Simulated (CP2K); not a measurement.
**CH5NOSi (SMILES [H]/N=C(/O)[SiH3]): PM6**

What is the vertical ionisation energy of CH5NOSi at PM6? 

The calculation is run with CP2K 2026.2.

3 further runs of the same task are left out: 3 set aside as unsound or not needed.

## 1. Starting point

CH5NOSi has 9 atoms, charge 0, and is taken as a singlet. SMILES: `[H]/N=C(/O)[SiH3]`. The coordinates come from a GFN2-xTB relaxation. This is one conformer, not always the lowest.

Bond lengths: N1–C2 1.264 Å, C2–O3 1.341 Å, C2–Si4 1.912 Å, N1–H5 1.013 Å, O3–H6 0.972 Å, Si4–H7 1.465 Å, Si4–H8 1.460 Å, Si4–H9 1.460 Å. Some angles: N1–C2–O3 117.9°, N1–C2–Si4 131.9°, O3–C2–Si4 110.2°, C2–N1–H5 115.1°, C2–O3–H6 108.9°, C2–Si4–H7 107.6°, C2–Si4–H8 107.3°, C2–Si4–H9 107.3°, H7–Si4–H8 111.2°, H7–Si4–H9 111.4°.

## 2. Energy and forces at PM6

Contents of molecule.inp:

```
&GLOBAL
   PROJECT molecule
   RUN_TYPE ENERGY_FORCE
   PRINT_LEVEL MEDIUM
&END GLOBAL

&FORCE_EVAL
   METHOD Quickstep
   &DFT
      CHARGE 0
      MULTIPLICITY 1
      &QS
         METHOD PM6
         EPS_DEFAULT 1.0E-10
         &SE
            &COULOMB
               CUTOFF [angstrom] 50
               RC_RANGE [angstrom] 0
            &END COULOMB
            &EXCHANGE
               CUTOFF [angstrom] 50
               RC_RANGE [angstrom] 0
            &END EXCHANGE
         &END SE
      &END QS
      # cluster boundary conditions
      &POISSON
         PERIODIC NONE
         POISSON_SOLVER ANALYTIC
      &END POISSON
      &SCF
         SCF_GUESS ATOMIC
         EPS_SCF 1.0E-07
         MAX_SCF 100
         &DIAGONALIZATION
            ALGORITHM STANDARD
         &END DIAGONALIZATION
         &MIXING
            METHOD DIRECT_P_MIXING
            ALPHA 0.4
         &END MIXING
      &END SCF
      # extra output
      &PRINT
         &MOMENTS
            PERIODIC F
            REFERENCE COM
            MAX_MOMENT 1
         &END MOMENTS
         &MO ON
            ENERGIES T
            OCCUPATION_NUMBERS T
            NDIGITS 6
            &EACH
               QS_SCF 0
            &END EACH
            ADD_LAST NUMERIC
         &END MO
         &HIRSHFELD OFF
         &END HIRSHFELD
      &END PRINT
   &END DFT
   &SUBSYS
      &CELL
         ABC [angstrom] 11.5 11.6 11.3
         PERIODIC NONE
      &END CELL
      &COORD
         N      0.561790     1.237440    -1.084900
         C      0.417520     0.481210    -0.082210
         O      1.224310     0.674920     0.970980
         Si    -0.783240    -0.966270     0.261750
         H     -0.070480     1.054140    -1.855050
         H      1.825440     1.412650     0.775270
         H     -1.651600    -1.109910    -0.909420
         H      0.027320    -2.163300     0.468990
         H     -1.551060    -0.620880     1.454600
      &END COORD
      &TOPOLOGY
         &CENTER_COORDINATES
         &END CENTER_COORDINATES
      &END TOPOLOGY
   &END SUBSYS
   # extra output
   &PRINT
      &FORCES ON
      &END FORCES
   &END PRINT
&END FORCE_EVAL
```

Started as:

```bash
OMP_NUM_THREADS=1 cp2k.psmp -i molecule.inp -o molecule.out
```

Standard output:

```text
CP2K| version string:                                       CP2K version 2026.2
[...]
 GLOBAL| Method name                                                        CP2K
[...]
 GLOBAL| Run type                                                   ENERGY_FORCE
[...]
                             - Atoms:                                          9
[...]
                             - Spherical basis functions:                     26
[...]
 Number of electrons:                                                         24
[...]
     1 P_Mix/Diag. 0.40E+00    0.0     0.70320042       -21.0887034832 -2.11E+01
[...]
    20 DIIS/Diag.  0.14E-07    0.0     0.00000008       -26.9602224233 -7.82E-14
  *** SCF run converged in    20 steps ***
  Core-core repulsion energy [eV]:                           1400.72349632512464
  Core Hamiltonian energy [eV]:                             -1187.77286542534739
  Two-electron integral energy [eV]:                        -1893.15118423716763
  Electronic energy [eV]:                                   -2134.34845754393109
  Total energy [eV]:                                         -733.62496121880667
  Atomic reference energy [eV]:                               732.83367384338942
  Heat of formation [kcal/mol]:                               -18.24752181533389
[...]
 SE_DIPOLE| Moment [Debye]          1.71142951       1.64790819       0.18354845
 SE_DIPOLE| Derivative [a.u.]       0.00000000       0.00000000       0.00000000
 ENERGY| Total FORCE_EVAL ( QS ) energy [hartree]            -26.960222423309304
 FORCES| Atomic forces [hartree/bohr]
 FORCES|   Atom     x               y               z               |f|
 FORCES|      1  3.22298125E-03  2.91430497E-02 -4.24846253E-02   5.16202319E-02
 FORCES|      2 -3.16483958E-02 -4.20051633E-02  1.56305640E-02   5.48668318E-02
 FORCES|      3  1.79712666E-02  3.43497880E-03  2.48410967E-02   3.08519949E-02
 FORCES|      4 -5.79657901E-03 -9.85459327E-03  5.96920512E-03   1.28974705E-02
 FORCES|      5  1.71828095E-03  8.71722337E-03 -1.15809423E-02   1.45965988E-02
 FORCES|      6  1.86959103E-02  1.48820952E-02  7.21167667E-03   2.49604106E-02
 FORCES|      7 -2.02250007E-03  8.97095891E-04 -4.53069487E-03   5.04207136E-03
 FORCES|      8  2.58354650E-03 -6.09276964E-03  2.09801332E-04   6.62122126E-03
 FORCES|      9 -4.72451064E-03  8.78083178E-04  4.73391863E-03   6.74551825E-03
 FORCES| Sum    -2.94902991E-16  4.16333634E-17  3.12250226E-16
 FORCES| Total atomic force                                       4.31510503E-16
[...]
```

Wall time 0.22 s (1 thread of Arm Neoverse V2, shared host).

## 3. The doublet cation at the same level

Contents of qs.inp:

```
&GLOBAL
   PROJECT_NAME qs
   RUN_TYPE ENERGY_FORCE
   PRINT_LEVEL MEDIUM
&END GLOBAL

&FORCE_EVAL
   METHOD QS
   &DFT
      CHARGE 1
      MULTIPLICITY 2
      SPIN_POLARIZED T
      &QS
         METHOD PM6
         EPS_DEFAULT 1.0E-10
         &SE
            &COULOMB
               CUTOFF [angstrom] 50
               RC_RANGE [angstrom] 0
            &END COULOMB
            &EXCHANGE
               CUTOFF [angstrom] 50
               RC_RANGE [angstrom] 0
            &END EXCHANGE
         &END SE
      &END QS
      &POISSON
         PERIODIC NONE
         POISSON_SOLVER ANALYTIC
      &END POISSON
      &SCF
         SCF_GUESS ATOMIC
         EPS_SCF 1.0E-07
         MAX_SCF 80
         ADDED_MOS 4
         &DIAGONALIZATION
            ALGORITHM STANDARD
         &END DIAGONALIZATION
         &MIXING
            METHOD DIRECT_P_MIXING
            ALPHA 0.4
         &END MIXING
      &END SCF
      &PRINT
         &MOMENTS
            PERIODIC F
            REFERENCE COM
            MAX_MOMENT 1
         &END MOMENTS
         &MO ON
            ENERGIES T
            OCCUPATION_NUMBERS T
            NDIGITS 6
            &EACH
               QS_SCF 0
            &END EACH
            ADD_LAST NUMERIC
         &END MO
         &HIRSHFELD OFF
         &END HIRSHFELD
      &END PRINT
   &END DFT
   &SUBSYS
      &CELL
         ABC [angstrom] 11.5 11.6 11.3
         PERIODIC NONE
      &END CELL
      &COORD
         N      0.561790     1.237440    -1.084900
         C      0.417520     0.481210    -0.082210
         O      1.224310     0.674920     0.970980
         Si    -0.783240    -0.966270     0.261750
         H     -0.070480     1.054140    -1.855050
         H      1.825440     1.412650     0.775270
         H     -1.651600    -1.109910    -0.909420
         H      0.027320    -2.163300     0.468990
         H     -1.551060    -0.620880     1.454600
      &END COORD
      &TOPOLOGY
         &CENTER_COORDINATES
         &END CENTER_COORDINATES
      &END TOPOLOGY
   &END SUBSYS
   &PRINT
      &FORCES ON
      &END FORCES
   &END PRINT
&END FORCE_EVAL
```

Started as:

```bash
OMP_NUM_THREADS=1 cp2k.psmp -i qs.inp -o qs.out
```

Standard output:

```text
CP2K| version string:                                       CP2K version 2026.2
[...]
 GLOBAL| Method name                                                        CP2K
[...]
 GLOBAL| Run type                                                   ENERGY_FORCE
[...]
                             - Atoms:                                          9
[...]
                             - Spherical basis functions:                     26
[...]
 Number of electrons:                                                         12
[...]
     1 P_Mix/Diag. 0.40E+00    0.0     0.36867177       -20.7351486463 -2.07E+01
[...]
    69 DIIS/Diag.  0.62E-07    0.0     0.00000010       -26.6170703042 -6.39E-14
  *** SCF run converged in    69 steps ***
  Core-core repulsion energy [eV]:                           1400.72349632512464
  Core Hamiltonian energy [eV]:                             -1145.80520829596139
  Two-electron integral energy [eV]:                        -1958.41121042698796
  Electronic energy [eV]:                                   -2125.01081350945515
  Total energy [eV]:                                         -724.28731718433073
  Atomic reference energy [eV]:                               732.83367384338942
  Heat of formation [kcal/mol]:                               197.08368213959497
[...]
 SE_DIPOLE| Moment [Debye]          0.12818941      -1.28760321       2.32951872
 SE_DIPOLE| Derivative [a.u.]       0.00000000       0.00000000       0.00000000
 ENERGY| Total FORCE_EVAL ( QS ) energy [hartree]            -26.617070304192673
 FORCES| Atomic forces [hartree/bohr]
 FORCES|   Atom     x               y               z               |f|
 FORCES|      1 -4.68561063E-02 -2.15845866E-02 -4.39940195E-02   6.78001683E-02
 FORCES|      2  4.78697590E-02  2.59179270E-02  3.87124275E-02   6.67974911E-02
 FORCES|      3 -7.54047328E-03 -1.79466196E-02  1.67765097E-02   2.56980772E-02
 FORCES|      4 -4.17296646E-02 -5.01842156E-02  1.12966475E-02   6.62377132E-02
 FORCES|      5  1.23081829E-02  3.04990442E-02 -2.94269272E-02   4.41319284E-02
 FORCES|      6  2.43637995E-02  1.89246298E-02  1.01897641E-02   3.24895003E-02
 FORCES|      7  2.07216192E-03  6.09775581E-03 -6.11139668E-03   8.87838106E-03
 FORCES|      8  9.10223857E-03 -5.34589518E-05 -1.42565028E-03   9.21336440E-03
 FORCES|      9  4.10102283E-04  8.32952389E-03  3.98264483E-03   9.24178619E-03
 FORCES| Sum     1.38777878E-17  6.10622664E-16 -1.14491749E-15
 FORCES| Total atomic force                                       1.29764737E-15
[...]
```

Run time: 0.32 s. Hardware: 1 thread of Arm Neoverse V2, shared host.

## 4. Results

At PM6:

| quantity | value |
| --- | --- |
| singlet CH5NOSi: total energy | -26.96022 Eh |
| singlet CH5NOSi: dipole moment | 2.38 D |
| singlet CH5NOSi: HOMO energy | -9.93 eV |
| singlet CH5NOSi: heat of formation at this unrelaxed shape | -18.2 kcal/mol |
| singlet CH5NOSi: largest force on an atom | 2.821 eV/Å |
| doublet cation: total energy | -26.61707 Eh |
| doublet cation: HOMO energy (highest over α and β) | -16.09 eV |
| doublet cation: LUMO energy (lowest over α and β) | -8.78 eV |
| doublet cation: heat of formation at this unrelaxed shape | 197.1 kcal/mol |
| doublet cation: largest force on an atom | 3.486 eV/Å |
| vertical ionisation energy (to the doublet cation) | 9.338 eV |

**Reading.** Removing an electron at fixed nuclei costs 9.34 eV (215 kcal/mol). The largest force (singlet CH5NOSi) is 2.82 eV/Å: the shape isn't a stationary point for this species at this level.
